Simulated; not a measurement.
# SiPb: restoring forces, part 2 of 2

SiPb is deformed so: atom 1 (Pb) moved by (0.069, 0.069, 0.069) Å. What stress and forces result, by LAPW, PAW and all-electron datasets made for the crystal?

DFT PBE; a cell built from a prototype (zincblende type), not taken from measurement. «Crystal datasets» are all-electron PAW datasets made for this crystal. Earlier steps stand in the parts before.

**5. All-electron PAW on datasets made for the crystal**

Input file input.yaml:

```yaml
crystal:
  lattice:
    - [0.0, 3.144189087, 3.144189087]
    - [3.144189087, 0.0, 3.144189087]
    - [3.144189087, 3.144189087, 0.0]
  atoms:
    - { symbol: Pb, position: [0.0110174672, 0.0110174672, 0.0110174672] }
    - { symbol: Si, position: [0.25, 0.25, 0.25] }
kpoints:
  mp_grid: { grid: [9, 9, 9] }
scf:
  occupations: { method: fermi_dirac, width: 0.03 }
hamiltonian:
  xc: pbe
  pseudopotentials: { kind: all_electron, datasets: crystal }
output:
  forces: true
  stress: true
  eigenvalues: true
  efg: { contact_densities: true }
```

Started as:

```console
$ dft run input.yaml --threads 1 --pin off --max-ram 2048MiB --backend cpu --events-out ev --progress --plain --runs-dir out
```

What it wrote:

```text
hamiltonian.pseudopotentials.datasets: crystal makes datasets for this crystal and solves the spheres of its atoms anew in each pass: cutoff 240.0 eV, the density's 960.0 eV; for an error of 0.50 meV an atom under PBE, 1.0 meV for the cell; an energy difference from a run of another recipe may be off by several times the error for the cell, under r2SCAN by more, where some 0.1 meV an atom stays at smaller errors; Si in spheres of 1.222 Å, 4 of its electrons in bands; Pb in spheres of 1.376 Å, 14 of its electrons in bands
band count auto-derived: 14 (N_el = 18.0; filled up to band 9; 13 by the electrons, moments and atoms)
Pb: output.efg is read without spin–orbit coupling, which moves field gradients at and beside such atoms by some per cent and up to a factor of two; PAW files take it under magnetization.noncollinear and magnetization.spin_orbit
Engine: dft
Pseudopotentials: kind: all_electron
Pseudopotential: Pb, paw, valence charge 14, recommended cutoff 240 eV (normal), Koelling and Harmon's equation, gaussian nucleus
Pseudopotential: Si, paw, valence charge 4, recommended cutoff 240 eV (normal), Koelling and Harmon's equation, gaussian nucleus
Functional definition: PBE
  parameter kappa = 0.804
  parameter beta = 0.06672455060314922
  exchange = pbe_x(kappa = kappa, mu = beta*pi^2/3)
  correlation = pbe_c(beta = beta)
Crystal: 2 atoms, lattice volume = 62.166 Å³
Basis set: ecut = 240 eV, 531 PW (Γ), exchange–correlation on 48×48×48 points (8 copies of the dense FFT grid, shifted against one another)
Bands: 14, of which v1, the nominal top of the filled ones, is band 9 counted from 1 (8 counted from 0)
Symmetry: 6 space group operations
Space group: R3m (ITA 160), of the structure as read, at distance tolerance 4.0e-5 Å
k-points: 85 of 729 (time reversal used)
Non-local potential: Pb, projectors of the file, l = 0: 1, l = 1: 1, l = 2: 2
Non-local potential: Si, projectors of the file, l = 0: 1, l = 1: 1
PAW form: soft (Blöchl's): semilocal exchange-correlation on the pseudo side does not see the compensation charge
PAW one-centre angular grid: Pb, 590 points (default); XC on its mesh's 1809 points in the sphere
PAW one-centre angular grid: Si, 110 points (default); XC on its mesh's 1961 points in the sphere
Initial density: superposition of atomic densities (neutral atoms: chi_scale 0, normalization atom)
Initial wavefunctions: pseudopotential atomic-orbital guess
Functional: x = pbe(κ = 0.804, μ = 0.2195149727645171), c = pbe(β = 0.06672455060314922)
iter 1 solved again at ethr=2.76e-3 eV; its pass at ethr=1.00e-1 eV (dr2=4.97e-1 eV) is discarded
SCF iter   1: F=—  HF=-575958.015114 eV  |F-HF|=—  |Δ(HF+E_count)|=         —  Δρ=2.45e-2  dr2=5.16e-1  ethr=2.76e-3  ⟨swp⟩=3.7  Hψ=7028  notcnv=0
preconditioner: auto → none  [insulator: Δε(μ)=0.222 eV  Ē_g=15.500 eV  σ=0.030 eV  W_gap=0.54  n_scr=14 (ndim 8)  ℏωp=20.0 eV  f_vac=0.001  D(μ)=0.32/eV (n_scr^D=0)  ε∞_Penn≈2.7]
SCF iter   2: F=—  HF=-575957.912008 eV  |F-HF|=—  |Δ(HF+E_count)|=   1.03e-1  Δρ=1.06e-2  dr2=6.37e-2  ethr=2.76e-3  ⟨swp⟩=3.0  Hψ=2956  notcnv=0
SCF iter   3: F=—  HF=-575957.911038 eV  |F-HF|=—  |Δ(HF+E_count)|=   9.70e-4  Δρ=3.58e-3  dr2=1.05e-2  ethr=3.54e-4  ⟨swp⟩=2.4  Hψ=3435  notcnv=0  defer=4
iter 4 solved again at ethr=4.70e-7 eV; its pass at ethr=5.85e-5 eV (dr2=8.46e-5 eV) is discarded
SCF iter   4: F=—  HF=-575957.911429 eV  |F-HF|=—  |Δ(HF+E_count)|=   3.91e-4  Δρ=5.79e-4  dr2=8.90e-5  ethr=4.70e-7  ⟨swp⟩=3.0  Hψ=5944  notcnv=0  defer=2
SCF iter   5: F=—  HF=-575957.911497 eV  |F-HF|=—  |Δ(HF+E_count)|=   6.78e-5  Δρ=2.33e-4  dr2=1.55e-5  ethr=4.70e-7  ⟨swp⟩=3.0  Hψ=2138  notcnv=0  defer=1
SCF iter   6: F=—  HF=-575957.911518 eV  |F-HF|=—  |Δ(HF+E_count)|=   2.12e-5  Δρ=3.67e-5  dr2=1.02e-6  ethr=8.60e-8  ⟨swp⟩=3.0  Hψ=2317  notcnv=0  defer=1
SCF iter   7: F=—  HF=-575957.911518 eV  |F-HF|=—  |Δ(HF+E_count)|=   2.22e-7  Δρ=1.46e-5  dr2=1.59e-7  ethr=5.64e-9  ⟨swp⟩=3.0  Hψ=2399  notcnv=0  defer=1
SCF iter   8: F=-575957.911518 eV  HF=-575957.911518 eV  |F-HF|=8.50e-9  |Δ(HF+E_count)|=   5.65e-8  Δρ=3.52e-6  dr2=9.09e-9  ethr=8.83e-10  ⟨swp⟩=2.9  Hψ=2064  notcnv=0  defer=1
SCF 1 converged in 8 iterations: F = -575957.911518 eV  dr2 = 9.09e-9
  Residual-converged pass: ⟨swp⟩=3.1  Hψ=2722  notcnv=0  max |occ|·‖R‖ = 5.3e-6 eV (tolerance 5.3e-6 eV)  dr2=8.75e-9  dr2_onsite=7.45e-9  max |Δocc| = 1.9e-10
SCF converged after 8 iterations
Free energy (F): -575957.911518 eV
Harris-Foulkes:  -575957.911518 eV  (|F-HF|=8.50e-9)
Internal energy: -575957.910649 eV  (E = F + TS)
E sigma→0 (E₀):  -575957.911083 eV
Entropy (-TS):   -0.000869 eV (-0.434 meV/atom)
Past the cutoff: the bands carry plane waves up to 1.75 times it, of which those up to 1.5 times it add -0.000391 eV an atom, each by itself; the spheres take 0.000588 eV an atom off the energy for waves past 1.75 times it
By the cutoff:   a pressure is off by up to 0.008 GPa (1.2 times the spheres' own share and the shells' term, over an atom's volume, and 0.004 GPa: a bound that held against runs at twice the plane waves)
Past the cutoffs: a stress includes 0.0016 GPa for waves and charges beyond them, in addition to the slope of what the spheres take
In the spheres:  the bands' charges fall short by 1.4e-6 e at most (sound up to 1e-3)
Fermi energy:    9.349501 eV
--- Per-component energies (eV) ---
  The terms above E_closure are by the made datasets' own strengths, without shells solved beside the bands.
--- Forces (eV/Å), atoms counted from 1 ---
  atom   1  Pb    -0.54093935    -0.54093935    -0.54093935
  atom   2  Si     0.54089812     0.54089812     0.54089812
  max |Σ_I F_I| component: 4.12e-5 eV/Å
--- Stress (GPa, compression-positive) ---
        0.254515       1.412979       1.412979
        1.412979       0.254515       1.412979
        1.412979       1.412979       0.254515
  P = ⅓ Tr σ = 0.2545 GPa (2.545 kbar)
--- PAW observables at the nuclei: V_zz in 10²¹ V/m², potentials from the cell's mean, atoms counted from 1 ---
  atom   1  Pb V_zz =   -13.149011   η = 0.0000   by run symmetry: allowed
            electrostatic potential = -17475.850508 V   contact ρ = 16520928.042727 e/Å³
  atom   2  Si V_zz =    -0.509580   η = 0.0000   by run symmetry: allowed
            electrostatic potential = -1359.358561 V   contact ρ = 12825.998815 e/Å³
--- Band table (eV; the first three rows and the last of 85) ---
  k-point 0: bands = ["-7.6112", "-7.5658", "-7.5658", "-7.4940", "-7.4940", "-1.9413", "7.7969", "9.0095", "9.6715", "9.6715", "11.4701", "11.4701"]
  k-point 1: bands = ["-7.6093", "-7.5659", "-7.5638", "-7.4941", "-7.4933", "-1.8224", "6.9143", "8.8841", "9.4475", "9.6764", "11.7303", "11.9352"]
  k-point 2: bands = ["-7.6057", "-7.5653", "-7.5596", "-7.4937", "-7.4905", "-1.4792", "5.4087", "8.5397", "9.0483", "9.3937", "12.1435", "12.7086"]
  k-point 84: bands = ["-7.6175", "-7.5404", "-7.5363", "-7.4942", "-7.4924", "-0.0702", "2.2853", "7.3737", "8.1611", "10.1848", "12.7056", "13.1778"]
```

Wall time 4.5 s (1 thread of AMD EPYC 9R45 (Zen 5), shared host); peak memory 0.53 GiB.

This run gives: pressure 0.25 GPa; no gap; largest force 0.937 eV/Å; Vzz Pb1 -13.15 (η = 0.00), Si2 -0.51 (η = 0.00) (10²¹ V/m²).

**6. Side by side**

Stress (GPa, compression positive):

| method | xx | yy | zz | yz | xz | xy |
| --- | --- | --- | --- | --- | --- | --- |
| LAPW | 0.26 | 0.26 | 0.26 | 1.41 | 1.41 | 1.41 |
| PAW | 0.25 | 0.25 | 0.25 | 1.41 | 1.41 | 1.41 |
| crystal datasets | 0.25 | 0.25 | 0.25 | 1.41 | 1.41 | 1.41 |

Forces (eV/Å):

| atom | LAPW x | LAPW y | LAPW z | PAW x | PAW y | PAW z | crystal datasets x | crystal datasets y | crystal datasets z |
| --- | --- | --- | --- | --- | --- | --- | --- | --- | --- |
| Pb1 | -0.541 | -0.541 | -0.541 | -0.541 | -0.541 | -0.541 | -0.541 | -0.541 | -0.541 |
| Si2 | 0.541 | 0.541 | 0.541 | 0.541 | 0.541 | 0.541 | 0.541 | 0.541 | 0.541 |

```
          method  pressure (GPa)  largest force (eV/Å)  Vzz Pb1 (10²¹ V/m²)  Vzz Si2 (10²¹ V/m²)  SCF cycles, all passes   time
            LAPW            0.26                 0.937                    –                    –                       7   13 s
             PAW            0.25                 0.937               -13.13                -0.52                       7    3 s
crystal datasets            0.25                 0.937               -13.15                -0.51                       8  4.5 s
```

**7. Summary of results**

This closing draws on all 2 parts.

| quantity | value |
| --- | --- |
| pressure | LAPW 0.26, PAW 0.25, crystal datasets 0.25 GPa |
| largest shear or deviatoric stress (LAPW) | 1.41 GPa |
| force on Pb1 along the move | -0.937 eV/Å |

The force on Pb1 points against the move, a stiffness of 7.81 eV/Å² with all periodic images moving together. No run of the undeformed cell stands beside it, so the pressure holds what the given cell had before the change. PAW: stress within 0.01 GPa of LAPW, forces within 1 meV/Å. Crystal datasets: stress within 0.01 GPa of LAPW, forces within 1 meV/Å. Spin-orbit coupling is left out, though the cell holds Pb; in elements this heavy it can shift bands and gaps by tenths of an eV.
